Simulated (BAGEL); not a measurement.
# B3LYP/cc-pVDZ (density fitting with qzvpp-jkfit) run of CH4BF2N (SMILES CNB(F)F)

Aim: the energy change on altering one bond length of CH4BF2N at B3LYP/cc-pVDZ (density fitting with qzvpp-jkfit), from 2 runs. 

Program for the calculation: BAGEL 1.2.2.

2 further runs of the same task are left out: 2 set aside as unsound or not needed.

### 1 The system as given

CH4BF2N: 9 atoms, total charge 0, spin state singlet. SMILES: `CNB(F)F`. Geometry: relaxed at PBE0-D4/def2-TZVP.

Bond lengths: C1–N2 1.444 Å, N2–B3 1.391 Å, B3–F4 1.332 Å, B3–F5 1.332 Å, C1–H6 1.094 Å, C1–H7 1.089 Å, C1–H8 1.094 Å, N2–H9 1.006 Å. Some angles: C1–N2–B3 126.1°, N2–B3–F4 121.7°, N2–B3–F5 120.9°, F4–B3–F5 117.4°, C1–N2–H9 115.8°, B3–N2–H9 118.0°, N2–C1–H6 111.6°, N2–C1–H7 109.2°, N2–C1–H8 111.6°, H6–C1–H7 108.0°.

### 2 A single-point energy at B3LYP/cc-pVDZ (density fitting with qzvpp-jkfit)

Contents of job.json:

```json
{ "bagel": [

{
  "title": "molecule",
  "basis": "cc-pvdz.json",
  "df_basis": "qzvpp-jkfit",
  "angstrom": true,
  "geometry": [
    { "atom": "C", "xyz": [      -1.124700,      -0.226500,      -0.072300 ] },
    { "atom": "N", "xyz": [       0.129200,       0.271100,       0.443000 ] },
    { "atom": "B", "xyz": [       1.376700,       0.124800,      -0.153600 ] },
    { "atom": "F", "xyz": [       1.528200,      -0.519600,      -1.308900 ] },
    { "atom": "F", "xyz": [       2.470500,       0.628700,       0.416000 ] },
    { "atom": "H", "xyz": [      -1.832000,       0.585600,      -0.263700 ] },
    { "atom": "H", "xyz": [      -0.945400,      -0.745300,      -1.013200 ] },
    { "atom": "H", "xyz": [      -1.592000,      -0.933300,       0.619500 ] },
    { "atom": "H", "xyz": [       0.078000,       0.768300,       1.316100 ] }
  ]
},

{
  "title": "ks",
  "xc_func": "b3lyp"
},

{
  "title": "print",
  "file": "orbitals.molden",
  "orbitals": true
}

]}
```

The basis set cc-pVDZ is read from a file made from the Basis Set Exchange's data (not shown).

Launch:

```
$ BAGEL_NUM_THREADS=1 BAGEL job.json > job.out
```

Log:

```text
* using 1 threads per process

  ===============================================================
  ===============================================================

  *** Geometry ***

  { "atom" : "C", "xyz" : [     -2.125375,     -0.428023,     -0.136627 ] },
  { "atom" : "N", "xyz" : [      0.244153,      0.512305,      0.837149 ] },
  { "atom" : "B", "xyz" : [      2.601586,      0.235838,     -0.290262 ] },
  { "atom" : "F", "xyz" : [      2.887879,     -0.981902,     -2.473463 ] },
  { "atom" : "F", "xyz" : [      4.668568,      1.188071,      0.786126 ] },
  { "atom" : "H", "xyz" : [     -3.461978,      1.106624,     -0.498321 ] },
  { "atom" : "H", "xyz" : [     -1.786547,     -1.408413,     -1.914671 ] },
  { "atom" : "H", "xyz" : [     -3.008444,     -1.763681,      1.170685 ] },
  { "atom" : "H", "xyz" : [      0.147399,      1.451877,      2.487069 ] },

  Number of auxiliary basis functions:      453

  Since a DF basis is specified, we compute 2- and 3-index integrals:
    o Being stored without compression. Storage requirement is 0.029 GB

  Number of basis functions:       90
  Number of electrons      :       40

    * METHOD: MOLECULE                             0.22

  *** Kohn-Sham DFT ***

    * Removing 16954 points whose weight is below 1.00e-10
    * Grid points: 117200

  === Nuclear Repulsion ===
   170.9007966291

       - DIIS with orbital gradients will be used.

  === KS iteration (b3lyp / cc-pvdz.json) ===
      0       -279.98627443          0.10554927           0.39
      1       -185.78093548          0.20327423           0.42
      2       -206.10684832          0.21045996           0.38
      3       -298.88377035          0.10431832           0.38
      4       -311.62841969          0.10320590           0.38
      5       -318.48854668          0.04973541           0.38
      6       -319.54550922          0.02850870           0.36
      7       -319.71208482          0.02058665           0.37
      8       -319.84645356          0.01540383           0.39
      9       -319.94866845          0.00639696           0.41
     10       -319.97815089          0.00163459           0.38
     11       -319.97945717          0.00046534           0.36
     12       -319.97956864          0.00009401           0.38
     13       -319.97957308          0.00003177           0.36
     14       -319.97957329          0.00002651           0.37
     15       -319.97957385          0.00000630           0.38
     16       -319.97957387          0.00000233           0.38
     17       -319.97957387          0.00000101           0.40
     18       -319.97957387          0.00000046           0.38
     19       -319.97957387          0.00000011           0.39
     20       -319.97957387          0.00000005           0.37
     21       -319.97957387          0.00000005           0.38
     22       -319.97957387          0.00000001           0.36
     23       -319.97957387          0.00000000           0.38
    * SCF iteration converged.

    * Permanent dipole moment:
           (    0.964852,    -0.103033,    -0.443535) a.u.

    * METHOD: KS                                   9.91

    * METHOD: PRINT                                0.02

  ===============================================================
```

It took 11 s on 1 thread of Arm Neoverse V1, shared host; peak memory 0.48 GiB.

### 3 The distorted shape at the same level

Contents of job.json:

```json
{ "bagel": [

{
  "title": "molecule",
  "basis": "cc-pvdz.json",
  "df_basis": "qzvpp-jkfit",
  "angstrom": true,
  "geometry": [
    { "atom": "C", "xyz": [      -1.170154,      -0.033163,       0.274321 ] },
    { "atom": "N", "xyz": [       0.083746,       0.464437,       0.789621 ] },
    { "atom": "B", "xyz": [       1.331246,       0.318137,       0.193021 ] },
    { "atom": "F", "xyz": [       1.528200,      -0.519600,      -1.308900 ] },
    { "atom": "F", "xyz": [       2.425046,       0.822037,       0.762621 ] },
    { "atom": "H", "xyz": [      -1.877454,       0.778937,       0.082921 ] },
    { "atom": "H", "xyz": [      -0.990854,      -0.551963,      -0.666579 ] },
    { "atom": "H", "xyz": [      -1.637454,      -0.739963,       0.966121 ] },
    { "atom": "H", "xyz": [       0.032546,       0.961637,       1.662721 ] }
  ]
},

{
  "title": "ks",
  "xc_func": "b3lyp"
},

{
  "title": "print",
  "file": "orbitals.molden",
  "orbitals": true
}

]}
```

The basis set cc-pVDZ is read from a file made from the Basis Set Exchange's data (not shown).

Launch:

```
$ BAGEL_NUM_THREADS=1 BAGEL job.json > job.out
```

Log:

```text
* using 1 threads per process

  ===============================================================
  ===============================================================

  *** Geometry ***

  { "atom" : "C", "xyz" : [     -2.211271,     -0.062669,      0.518392 ] },
  { "atom" : "N", "xyz" : [      0.158257,      0.877659,      1.492167 ] },
  { "atom" : "B", "xyz" : [      2.515690,      0.601192,      0.364757 ] },
  { "atom" : "F", "xyz" : [      2.887879,     -0.981902,     -2.473463 ] },
  { "atom" : "F", "xyz" : [      4.582673,      1.553425,      1.441145 ] },
  { "atom" : "H", "xyz" : [     -3.547874,      1.471978,      0.156698 ] },
  { "atom" : "H", "xyz" : [     -1.872443,     -1.043059,     -1.259652 ] },
  { "atom" : "H", "xyz" : [     -3.094340,     -1.398327,      1.825704 ] },
  { "atom" : "H", "xyz" : [      0.061503,      1.817231,      3.142087 ] },

  Number of auxiliary basis functions:      453

  Since a DF basis is specified, we compute 2- and 3-index integrals:
    o Being stored without compression. Storage requirement is 0.029 GB

  Number of basis functions:       90
  Number of electrons      :       40

    * METHOD: MOLECULE                             0.23

  *** Kohn-Sham DFT ***

    * Removing 16444 points whose weight is below 1.00e-10
    * Grid points: 117710

  === Nuclear Repulsion ===
   161.3969176832

       - DIIS with orbital gradients will be used.

  === KS iteration (b3lyp / cc-pvdz.json) ===
      0       -281.73013512          0.09992203           0.38
      1       -188.97789607          0.20047850           0.37
      2       -207.65246778          0.18399707           0.37
      3       -282.85219216          0.18059649           0.39
      4       -314.21160959          0.06730709           0.43
      5       -319.11039736          0.03560724           0.41
      6       -319.84689067          0.00926035           0.37
      7       -319.77952104          0.01379121           0.38
      8       -319.92031945          0.00237818           0.38
      9       -319.92291960          0.00096565           0.39
     10       -319.92351533          0.00036123           0.38
     11       -319.92359868          0.00005889           0.38
     12       -319.92360123          0.00001553           0.38
     13       -319.92360134          0.00000795           0.38
     14       -319.92360138          0.00000100           0.37
     15       -319.92360138          0.00000063           0.37
     16       -319.92360138          0.00000028           0.37
     17       -319.92360138          0.00000005           0.38
     18       -319.92360138          0.00000003           0.38
     19       -319.92360138          0.00000001           0.37
    * SCF iteration converged.

    * Permanent dipole moment:
           (    1.149278,    -0.406393,    -1.018515) a.u.

    * METHOD: KS                                   8.38

    * METHOD: PRINT                                0.02

  ===============================================================
```

Run time: 9 s. Hardware: 1 thread of Arm Neoverse V1, shared host; peak memory 0.48 GiB.

### 4 Results

Level: B3LYP/cc-pVDZ (density fitting with qzvpp-jkfit).

| quantity | value |
| --- | --- |
| first shape: total energy | -319.97957 Eh |
| first shape: dipole moment | 2.71 D |
| first shape: HOMO energy | -7.30 eV |
| first shape: LUMO energy | 1.44 eV |
| first shape: HOMO–LUMO gap | 8.74 eV |
| distorted shape: total energy | -319.92360 Eh |
| distorted shape: dipole moment | 4.04 D |
| distorted shape: HOMO energy | -7.91 eV |
| distorted shape: LUMO energy | 0.47 eV |
| distorted shape: HOMO–LUMO gap | 8.38 eV |
| energy change with the B3–F4 bond stretched from 1.332 to 1.731 Å | 1.523 eV |

**Reading.** With the B3–F4 bond stretched from 1.332 to 1.731 Å the energy rises by 1.52 eV (35 kcal/mol). The first shape isn't relaxed at this level, so the change isn't measured from a minimum.
